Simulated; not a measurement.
# C2H4BN: molecular dynamics, part 2 of 2

Aim: follow the molecule's vibrations and see whether its bonds hold. The start is relaxed first. Runs: 150 steps of 1 fs under a Langevin thermostat at 500 K; 150 steps of 0.5 fs under a Langevin thermostat at 300 K. SMILES of the start: B1C=CN1.

RKS B3LYP/def2-SVP. The steps go on from the part before.

## (7) Frames from the trajectory

Positions (Å) and forces (eV/Å):

```xyz
8
time_fs=19.0 T=222 dE=0.2271
B    -0.846    0.393   -0.106    0.612    1.156    0.494
C     0.440    0.961    0.598   -1.026    0.661   -0.318
C     0.700   -0.332    0.273    3.018   -0.605   -0.845
N    -0.509   -1.000    0.195   -2.100    0.031    0.892
H    -1.481    0.844   -1.011   -0.282   -0.060   -0.123
H     1.027    1.903    0.613   -0.182   -0.963    0.056
H     1.626   -0.843   -0.132   -0.544    0.522    0.411
H    -0.750   -1.681   -0.501    0.505   -0.743   -0.567
8
time_fs=38.0 T=473 dE=0.1800
B    -0.809    0.413   -0.075   -0.925    0.645    0.439
C     0.435    0.945    0.629    0.947    1.897    0.519
C     0.752   -0.316    0.258   -0.855   -0.289    0.920
N    -0.528   -1.006    0.244    0.523    0.053   -0.534
H    -1.626    0.825   -0.863    0.247    0.025   -0.086
H     1.109    1.830    0.894   -1.092   -1.318   -0.682
H     1.666   -0.773   -0.027    1.186   -0.699   -0.533
H    -0.647   -1.625   -0.561   -0.032   -0.315   -0.042
8
time_fs=56.0 T=353 dE=0.3455
B    -0.842    0.398    0.067    0.384   -1.763   -0.676
C     0.440    0.947    0.649    1.949    0.179   -0.046
C     0.827   -0.335    0.304   -2.018   -0.936   -0.535
N    -0.471   -1.087    0.257    2.179    2.751    1.832
H    -1.587    0.705   -0.797   -0.445    0.537   -0.161
H     1.170    1.801    0.626   -1.115   -0.589    0.228
H     1.719   -0.808   -0.189   -0.372    0.583    0.540
H    -0.440   -1.791   -0.441   -0.561   -0.762   -1.182
8
time_fs=75.0 T=549 dE=0.2553
B    -0.806    0.301    0.101   -1.907    0.835   -0.776
C     0.467    0.947    0.591    0.659    1.592    0.005
C     0.845   -0.298    0.194    1.573   -0.651    1.334
N    -0.342   -1.086    0.375   -0.176    0.326   -0.235
H    -1.740    0.710   -0.662    0.971   -0.604    0.811
H     0.963    1.948    0.715   -0.303   -1.268   -0.273
H     1.830   -0.785   -0.056   -0.718    0.532   -0.406
H    -0.519   -1.719   -0.390   -0.099   -0.762   -0.459
8
time_fs=94.0 T=297 dE=0.2156
B    -0.824    0.276    0.077    0.451    0.171    0.603
C     0.434    1.000    0.503    0.508   -0.009    0.772
C     0.936   -0.251    0.249   -0.500    0.940   -1.011
N    -0.228   -1.048    0.330   -0.407    0.573    1.542
H    -1.735    0.626   -0.567   -0.696   -0.062   -0.593
H     0.932    1.944    0.591    0.243    0.509   -0.177
H     1.837   -0.520   -0.305    0.426   -0.440    0.265
H    -0.395   -1.830   -0.229   -0.024   -1.683   -1.401
8
time_fs=112.0 T=272 dE=0.2315
B    -0.839    0.285    0.025    0.269   -1.492   -0.098
C     0.362    1.078    0.528   -0.523   -0.827   -0.623
C     0.928   -0.135    0.237   -1.246   -0.263    1.283
N    -0.144   -1.100    0.340    0.663    2.487    0.386
H    -1.793    0.331   -0.725    0.253    0.385    0.164
H     0.848    2.016    0.407    0.241    0.962    0.251
H     1.946   -0.385   -0.006    0.726   -0.308   -0.625
H    -0.047   -1.763   -0.403   -0.384   -0.945   -0.738
8
time_fs=131.0 T=297 dE=0.2437
B    -0.813    0.195    0.005   -0.941    1.221   -0.405
C     0.285    1.132    0.443    0.669    0.213    0.622
C     0.962   -0.027    0.229    0.412   -0.996   -0.719
N    -0.110   -1.002    0.347    0.065   -0.310    1.154
H    -1.665    0.422   -0.805   -0.287   -0.311   -0.062
H     0.542    2.165    0.534    0.416    0.575   -0.149
H     1.941   -0.417   -0.194   -0.684    0.895    0.509
H    -0.191   -1.727   -0.325    0.350   -1.287   -0.950
8
time_fs=150.0 T=313 dE=0.2425
B    -0.857    0.298   -0.110    0.913   -0.093    0.971
C     0.268    1.247    0.430   -1.091   -1.559   -0.693
C     0.920    0.054    0.213    0.862    1.300    0.078
N    -0.079   -0.925    0.356   -0.864    0.194   -0.027
H    -1.755    0.166   -0.908    0.134    0.503    0.026
H     0.698    2.218    0.410    0.198    0.960   -0.086
H     1.992   -0.013   -0.110   -0.698   -0.711    0.089
H    -0.148   -1.694   -0.295    0.546   -0.595   -0.359
```

Reading of run 1. Against a set 500 K the second half averages 323 K with a spread of 67 K; 32 meV/atom has gone into potential energy, and a thermostat that acts over some 50 fs has not made it up in 150 fs. The bonding pattern survives the run.

## (8) Run 2

150 steps of 0.5 fs under a Langevin thermostat at 300 K, starting from the last frame of an earlier run, with new velocities. H is given a mass of 2.014 u.

input.yaml reads:

```yaml
crystal:
  periodic: [false, false, false]
  atoms:
    - { symbol: B, position_ang: [-0.856491, 0.297611, -0.109877] }
    - { symbol: C, position_ang: [0.26819, 1.247074, 0.429843] }
    - { symbol: C, position_ang: [0.919643, 0.053598, 0.212911] }
    - { symbol: "N", position_ang: [-0.078591, -0.924912, 0.355993] }
    - { symbol: H, position_ang: [-1.754998, 0.166083, -0.908085] }
    - { symbol: H, position_ang: [0.698161, 2.218038, 0.409618] }
    - { symbol: H, position_ang: [1.991921, -0.01261, -0.109499] }
    - { symbol: H, position_ang: [-0.148139, -1.694311, -0.294665] }
basis:
  gaussian: { orbitals: def2-SVP }
hamiltonian:
  xc: b3lyp
md:
  timestep: 0.5
  n_steps: 150
  ensemble: nvt_langevin
  temperature: 300.0
  initial_velocities: maxwell_boltzmann
  seed: 987506
  friction: 0.01
  masses: [{ species: H, mass: 2.014 }]
scf:
  lower_state_search: "off"
```

Launch:

```
> dft run input.yaml --threads 1 --pin off --max-ram 2048MiB --backend cpu --events-out ev --progress --plain --runs-dir out
```

Standard output, cut to the lines that bear on the results:

```text
Warning: RAYON_NUM_THREADS=1 ignored (pool sized by the plan → 1); use --threads N
[...]
Functional definition: B3LYP
[...]
879 factors; integrals over basis functions are off by at most 3.6e-4 eV
[...]
mean field -4300.60215618 eV, -158.0442141868 hartree, gradient 2.4e-6 eV, S^2 0.000000; 0 other end points of the search recorded, 0 dependent functions left out
[...]
reference -4300.60236475 eV, -158.0442218515 hartree; 14, 14 occupied and 62, 62 virtual orbitals, 879 factors
md step     0: t =     0.00 fs  T =   262.5 K  F+E_penalty+E_count = -4300.60215618 eV  E_kin = 0.271446 eV  (14 SCF iters)
[...]
md step    18: t =     9.00 fs  T =   339.0 K  F+E_penalty+E_count = -4300.68285420 eV  E_kin = 0.350591 eV  (20 SCF iters)
[...]
md step    36: t =    18.00 fs  T =   234.0 K  F+E_penalty+E_count = -4300.56806841 eV  E_kin = 0.242015 eV  (20 SCF iters)
[...]
md step    54: t =    27.00 fs  T =   272.1 K  F+E_penalty+E_count = -4300.55016531 eV  E_kin = 0.281401 eV  (19 SCF iters)
[...]
md step    72: t =    36.00 fs  T =   279.7 K  F+E_penalty+E_count = -4300.61246692 eV  E_kin = 0.289186 eV  (20 SCF iters)
md step    73: t =    36.50 fs  T =   272.6 K  F+E_penalty+E_count = -4300.60336804 eV  E_kin = 0.281912 eV  (20 SCF iters)
md step    74: t =    37.00 fs  T =   257.4 K  F+E_penalty+E_count = -4300.59099380 eV  E_kin = 0.266164 eV  (19 SCF iters)
```

## (9) The log goes on: dynamics from the last frame of an earlier run

Output, continued, cut to the lines that bear on the results:

```text
md step    75: t =    37.50 fs  T =   237.1 K  F+E_penalty+E_count = -4300.57514665 eV  E_kin = 0.245133 eV  (19 SCF iters)
[...]
md step    94: t =    47.00 fs  T =   192.6 K  F+E_penalty+E_count = -4300.52108095 eV  E_kin = 0.199167 eV  (20 SCF iters)
[...]
md step   113: t =    56.50 fs  T =   312.4 K  F+E_penalty+E_count = -4300.65108917 eV  E_kin = 0.323011 eV  (20 SCF iters)
[...]
md step   132: t =    66.00 fs  T =   258.7 K  F+E_penalty+E_count = -4300.56991461 eV  E_kin = 0.267501 eV  (19 SCF iters)
[...]
md step   149: t =    74.50 fs  T =   263.0 K  F+E_penalty+E_count = -4300.48711906 eV  E_kin = 0.271947 eV  (21 SCF iters)
[...]
md step   150: t =    75.00 fs  T =   287.8 K  F+E_penalty+E_count = -4300.50134552 eV  E_kin = 0.297599 eV  (21 SCF iters)
Total energy: -4300.50155793 eV, -158.0405172693 hartree
Atom 0 at    -0.852741     0.449304    -0.067590 Å, force    -0.277769    -1.478618    -0.768479 eV/Å
Atom 1 at     0.297181     1.339886     0.399213 Å, force     0.146695     4.321401     1.366694 eV/Å
Atom 2 at     1.052765     0.258394     0.233638 Å, force    -0.348636    -1.225731    -0.679598 eV/Å
Atom 3 at     0.019163    -0.760869     0.054067 Å, force     0.366571     0.929072     0.817009 eV/Å
Atom 4 at    -1.915645     0.568888    -0.642525 Å, force     0.190677    -0.025842     0.179619 eV/Å
Atom 5 at     0.532619     2.457278     0.627615 Å, force    -0.260586    -2.228703    -0.553536 eV/Å
Atom 6 at     2.111878     0.095887     0.058772 Å, force     0.490009    -0.184032     0.120754 eV/Å
Atom 7 at     0.211349    -1.647460    -0.382358 Å, force    -0.306961    -0.107547    -0.482462 eV/Å
Dipole moment:     0.239319    -0.150103    -0.155548 e Å
Checks for a lower state left out: stability, starts, cluster_reference, orbital_swaps, neighbouring_geometries, increment
```

Wall time 2.3 min (1 thread of AMD EPYC 9R45 (Zen 5), shared host); peak memory 0.14 GiB.

## (10) The trajectory

The trajectory, every 8 steps (energies from step 0):

```csv
time (fs),T (K),potential energy change (meV/atom)
0.0,262,0.0
4.0,261,1.8
8.0,297,-6.2
12.0,315,-6.7
16.0,269,-4.5
20.0,215,8.5
24.0,312,4.2
28.0,338,-0.4
32.0,397,-6.6
36.0,280,-1.3
40.0,167,14.1
44.0,174,7.2
48.0,234,7.4
52.0,274,-1.6
56.0,337,-6.7
60.0,195,6.3
64.0,239,0.1
68.0,234,2.4
72.0,297,5.4
75.0,288,12.6
```

time (fs), T (K) and a bar:
```
      0.0        262 #############
      3.5        267 #############
      6.5        221 ########
     10.0        332 ####################
     13.0        304 #################
     16.5        264 #############
     19.5        207 #######
     23.0        269 #############
     26.0        240 ##########
     29.5        421 ##############################
     32.5        372 #########################
     36.0        280 ###############
     39.0        187 ####
     42.5        147 
     45.5        183 ####
     49.0        252 ############
     52.0        274 ##############
     55.5        344 ######################
     58.5        234 ##########
     62.0        211 #######
     65.0        280 ###############
     68.5        274 ##############
     71.5        319 ###################
     75.0        288 ###############
```

## (11) Frames from the trajectory

Positions (Å) and forces (eV/Å):

```xyz
8
time_fs=9.5 T=339 dE=-0.0874
B    -0.838    0.272   -0.058   -0.439    0.106   -0.800
C     0.286    1.234    0.373   -1.254    1.493    0.100
C     0.951    0.090    0.212    1.506   -0.782    0.254
N    -0.077   -0.905    0.315    0.084   -0.055    1.107
H    -1.697    0.244   -0.910   -0.122    0.307    0.255
H     0.504    2.298    0.377    0.394   -0.146   -0.004
H     2.029   -0.120    0.023   -0.474   -0.139   -0.203
H    -0.093   -1.727   -0.251    0.306   -0.784   -0.708
8
time_fs=19.0 T=219 dE=0.0616
B    -0.846    0.264   -0.046    0.176    0.601   -0.618
C     0.271    1.273    0.339    1.149    0.549    0.159
C     1.033    0.120    0.240   -2.492    0.262    0.136
N    -0.058   -0.903    0.278    0.936   -0.903   -0.080
H    -1.758    0.447   -0.790   -0.450   -0.303   -0.086
H     0.455    2.399    0.327    0.106   -1.793    0.083
H     2.030   -0.259    0.061    0.761    0.409   -0.189
H     0.032   -1.772   -0.310   -0.186    1.179    0.596
8
time_fs=28.0 T=338 dE=-0.0030
B    -0.862    0.294   -0.068    0.152    0.308   -0.177
C     0.275    1.289    0.310   -0.922   -1.173    0.394
C     0.995    0.161    0.276    1.425   -1.917   -0.889
N     0.002   -0.891    0.258   -0.946    0.196   -0.163
H    -1.897    0.502   -0.687    0.327   -0.571    0.115
H     0.512    2.301    0.368    0.547    1.761    0.106
H     2.055   -0.200    0.111   -0.580    0.936    0.248
H     0.117   -1.677   -0.406   -0.001    0.459    0.366
8
time_fs=37.5 T=237 dE=0.0270
B    -0.856    0.333   -0.101   -0.101    0.231    0.268
C     0.252    1.312    0.288    0.532   -0.939    0.519
C     0.991    0.144    0.282    0.733    2.739   -0.162
N     0.012   -0.857    0.227   -0.205   -0.507    0.117
H    -1.932    0.361   -0.613   -0.163   -0.110   -0.333
H     0.616    2.316    0.430   -0.135    0.397   -0.071
H     2.107    0.120    0.220   -0.515   -0.860    0.027
H     0.192   -1.502   -0.525   -0.147   -0.950   -0.365
8
time_fs=47.0 T=193 dE=0.0811
B    -0.868    0.369   -0.091   -0.284   -1.455    0.062
C     0.274    1.312    0.300    0.210    3.394    0.525
C     1.025    0.222    0.268   -0.527   -1.440    0.070
N    -0.002   -0.856    0.201    0.709    1.342   -0.380
H    -1.973    0.271   -0.593    0.306    0.443   -0.007
H     0.663    2.374    0.456   -0.898   -1.371   -0.282
H     2.102    0.130    0.298    0.662   -0.539   -0.096
H     0.151   -1.462   -0.609   -0.177   -0.374    0.107
8
time_fs=56.0 T=337 dE=-0.0534
B    -0.865    0.337   -0.070    0.169    0.522    0.079
C     0.288    1.374    0.346    0.159   -1.061   -0.405
C     1.058    0.262    0.241   -0.215   -1.004    0.340
N     0.012   -0.798    0.160    0.262   -0.358   -0.885
H    -1.950    0.346   -0.601    0.093    0.105    0.029
H     0.585    2.404    0.459   -0.042    0.372    0.148
H     2.130   -0.071    0.294   -0.559    0.725   -0.255
H     0.065   -1.524   -0.600    0.133    0.699    0.950
8
time_fs=65.5 T=268 dE=0.0176
B    -0.871    0.355   -0.045    0.874    1.129   -0.195
C     0.291    1.391    0.379    0.186   -3.318   -0.369
C     1.058    0.249    0.235   -0.911    1.023    0.087
N     0.035   -0.749    0.094   -0.855   -0.498    0.597
H    -1.889    0.497   -0.628   -0.600   -0.228   -0.101
H     0.504    2.403    0.526    0.525    1.588    0.305
H     2.095   -0.091    0.195    0.467    0.514   -0.082
H     0.073   -1.580   -0.476    0.315   -0.210   -0.241
8
time_fs=75.0 T=288 dE=0.1008
B    -0.853    0.449   -0.068   -0.278   -1.479   -0.768
C     0.297    1.340    0.399    0.147    4.321    1.367
C     1.053    0.258    0.234   -0.349   -1.226   -0.680
N     0.019   -0.761    0.054    0.367    0.929    0.817
H    -1.916    0.569   -0.642    0.191   -0.026    0.180
H     0.533    2.457    0.628   -0.261   -2.229   -0.553
H     2.112    0.096    0.059    0.490   -0.184    0.121
H     0.211   -1.647   -0.382   -0.307   -0.107   -0.482
```

On run 2: Against a set 300 K the second half averages 243 K with a spread of 55 K. The bonds all hold.

## (12) Outcome

This closing draws on all 2 parts.

```
                               quantity                                    value
                relaxation of the start                 16 moves, 0.228 eV lower
                          run 1: length                        150 steps of 1 fs
run 1: temperature, first and last step                            438 and 313 K
        run 1: temperature, second half            mean 323 K, from 209 to 549 K
   run 1: potential energy, second half  +32 meV/atom from this run's first step
          run 1: bonds formed or broken                                        0
                          run 2: length                      150 steps of 0.5 fs
run 2: temperature, first and last step                            262 and 288 K
        run 2: temperature, second half            mean 243 K, from 143 to 360 K
   run 2: potential energy, second half   +4 meV/atom from this run's first step
          run 2: bonds formed or broken                                        0
```

In words: Mean temperatures of the second halves: 323 K, 243 K. No bond formed or broke in any run. Averages from a run of 75 fs with 8 atoms are rough. The nuclei move classically, without zero-point motion, which matters most for hydrogen.
